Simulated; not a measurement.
# Hf2O: one candidate structure, part 3 of 3

Where does Hf2O go from the start given, AlB2 type (P6/mmm, No. 191)?

DFT PBE, scalar-relativistic, plane waves, PAW.

**4. Rough relaxation on the coarse mesh**

Input file input.yaml:

```yaml
crystal:
  lattice:
    - [4.7407542714, 0.0, 0.0]
    - [-2.3703771357, 4.1056136321, 0.0]
    - [0.0, 0.0, 2.8411996908]
  atoms:
    - { symbol: Hf, position: [0.3333333333, 0.6666666667, 0.5] }
    - { symbol: Hf, position: [0.6666666667, 0.3333333333, 0.5] }
    - { symbol: O, position: [0.0, 0.0, 0.0] }
basis:
  ecutwfc: 420
kpoints:
  mp_grid: { grid: [6, 6, 6] }
hamiltonian:
  xc: pbe
scf:
  occupations: { method: gaussian, width: 0.1 }
  lower_state_search: "off"
output:
  forces: true
  stress: true
  eigenvalues: true
relax:
  adjacent_minimum: "off"
  f_tol: 0.04
  max_steps: 70
  cell: { stress_tol: 0.4 }
```

Run with:

```console
dft run input.yaml --threads 1 --pin off --max-ram 2560MiB --backend cpu --events-out ev --progress --plain --runs-dir out
```

The program printed (excerpt; [...] marks lines left out):

```text
Warning: RAYON_NUM_THREADS=1 ignored (pool sized by the plan → 1); use --threads N
[...]
Pseudopotentials: kind: paw
Pseudopotential: Hf, paw, valence charge 26, recommended cutoff 420 eV (normal), Hf.paw
Pseudopotential: O, paw, valence charge 6, recommended cutoff 420 eV (normal), O.paw
Functional definition: PBE
[...]
Crystal: 3 atoms, lattice volume = 55.300 Å³
[...]
  cell:  # Å, volume = 55.6033 Å³
    - [4.750663567546289, 0.0, -2.9646672711347283e-19]
    - [-2.3753317837731447, 4.114195334328296, 1.4823336355673668e-19]
    - [-1.7767661540529934e-19, 1.9150137098541603e-34, 2.8448631244391764]
  atoms:
    - { symbol: Hf, position: [0.33333333333333337, 0.6666666666666667, 0.5] }
    - { symbol: Hf, position: [0.6666666666666667, 0.33333333333333337, 0.5] }
    - { symbol: O, position: [-7.573537871401827e-36, 6.515232411577923e-37, 1.448908652612274e-70] }
```

Wall time 17 s (1 thread of Intel Xeon Platinum 8259CL at 2.50GHz (Skylake/Cascade Lake), shared host); peak memory 0.42 GiB.

Relaxation path:

```csv
step,energy from step 1 (eV/cell),largest force component (eV/Å),pressure (GPa),volume (Å³)
1,0.0000,0.0000,0.49,55.30
2,0.0012,0.0000,-0.49,56.00
3,0.0000,0.0000,0.07,55.60
4,-0.0006,0.0000,0.08,55.60
```

Step 1 is the start. Step 4 repeats the geometry before it on a plane-wave basis chosen anew for that cell, so its energy need not be comparable with the rows above. Step 2 was tried and not accepted.

|  | before | after | change |
| --- | --- | --- | --- |
| a (Å) | 4.741 | 4.751 | +0.2 % |
| b (Å) | 4.741 | 4.751 | +0.2 % |
| c (Å) | 2.841 | 2.845 | +0.1 % |
| volume (Å³/atom) | 18.43 | 18.53 | +0.5 % |
| shortest distance (Å) | 2.737 | 2.743 | +0.2 % |
| space group (0.01 Å) | P6/mmm | P6/mmm | same |

Forces and stress were held to the start's 24 operations: a distortion of lower symmetry was not tested.

**5. The relaxation**

Input file input.yaml:

```yaml
crystal:
  lattice:
    - [4.7506635675, 0.0, 0.0]
    - [-2.3753317838, 4.1141953343, 0.0]
    - [0.0, 0.0, 2.8448631244]
  atoms:
    - { symbol: Hf, position: [0.3333333333, 0.6666666667, 0.5] }
    - { symbol: Hf, position: [0.6666666667, 0.3333333333, 0.5] }
    - { symbol: O, position: [0.0, 0.0, 0.0] }
basis:
  ecutwfc: 420
kpoints:
  mp_grid: { grid: [12, 12, 16] }
hamiltonian:
  xc: pbe
scf:
  occupations: { method: gaussian, width: 0.1 }
output:
  forces: true
  stress: true
  eigenvalues: true
relax:
  adjacent_minimum: "off"
  f_tol: 0.01
  max_steps: 80
  cell: { stress_tol: 0.05 }
```

Run with:

```console
dft run input.yaml --threads 1 --pin off --max-ram 2560MiB --backend cpu --events-out ev --progress --plain --runs-dir out
```

The program printed (excerpt; [...] marks lines left out):

```text
Warning: RAYON_NUM_THREADS=1 ignored (pool sized by the plan → 1); use --threads N
[...]
[... 4 set-up lines as earlier in the session ...]
[...]
Crystal: 3 atoms, lattice volume = 55.603 Å³
[...]
  F+E_penalty+E_count = -32004.64941411 eV   max|allowed force component| = 2.467e-17 eV/Å   (the final SCF, on the basis selected at the relaxed cell)
  cell:  # Å, volume = 55.5378 Å³
    - [4.748107178205411, 2.885191640604632e-11, 0.0]
    - [-2.3740535891276924, 4.111981436202708, 0.0]
    - [0.0, 0.0, 2.8445747864306887]
  atoms:
    - { symbol: Hf, position: [0.3333333333333333, 0.6666666666666666, 0.5] }
    - { symbol: Hf, position: [0.6666666666666666, 0.33333333333333337, 0.5] }
    - { symbol: O, position: [-4.6130601348117125e-35, -1.5685212394136825e-35, 0.0] }
```

Run time: 87 s. Hardware: 1 thread of Intel Xeon Platinum 8259CL at 2.50GHz (Skylake/Cascade Lake), shared host; peak memory 0.59 GiB.

Step by step:

| step | energy from step 1 (eV/cell) | largest force component (eV/Å) | pressure (GPa) | volume (Å³) |
| --- | --- | --- | --- | --- |
| 1 | 0.0000 | 0.0000 | -0.09 | 55.60 |
| 2 | -0.0002 | 0.0000 | 0.08 | 55.48 |
| 3 | -0.0001 | 0.0000 | 0.00 | 55.54 |
| 4 | 0.0000 | 0.0000 | 0.00 | 55.54 |

Step 1 is the start. Step 4 repeats the geometry before it on a plane-wave basis chosen anew for that cell, so its energy need not be comparable with the rows above.

|  | before | after | change |
| --- | --- | --- | --- |
| a (Å) | 4.751 | 4.748 | -0.1 % |
| b (Å) | 4.751 | 4.748 | -0.1 % |
| c (Å) | 2.845 | 2.845 | 0.0 % |
| volume (Å³/atom) | 18.53 | 18.51 | -0.1 % |
| shortest distance (Å) | 2.743 | 2.741 | -0.1 % |
| space group (0.01 Å) | P6/mmm | P6/mmm | same |

The run keeps the 24 symmetry operations of the start, so it could not have lowered the symmetry.

**6. Results**

The summary covers parts 1 to 3. Changes of volume or cell count from the first structure of part 1.

Formation energies count from the elements, computed with the same settings in runs not shown here.

| quantity | value |
| --- | --- |
| cell | a = 4.748 Å, b = 4.748 Å, c = 2.845 Å, α = 90.00°, β = 90.00°, γ = 120.00° |
| space group | P6/mmm (No. 191) |
| volume | 18.51 Å³/atom |
| gap on the mesh | none (metal) |
| formation energy from the elements | +1.018 eV/atom |

**Reading.** The space group stayed P6/mmm, and from the first guess the volume went from 14.59 to 18.51 Å³/atom. The formation energy of +1.02 eV/atom is positive, so the elements lie lower than this structure; another structure of the compound can lie lower. The runs treat Hf without spin-orbit coupling.
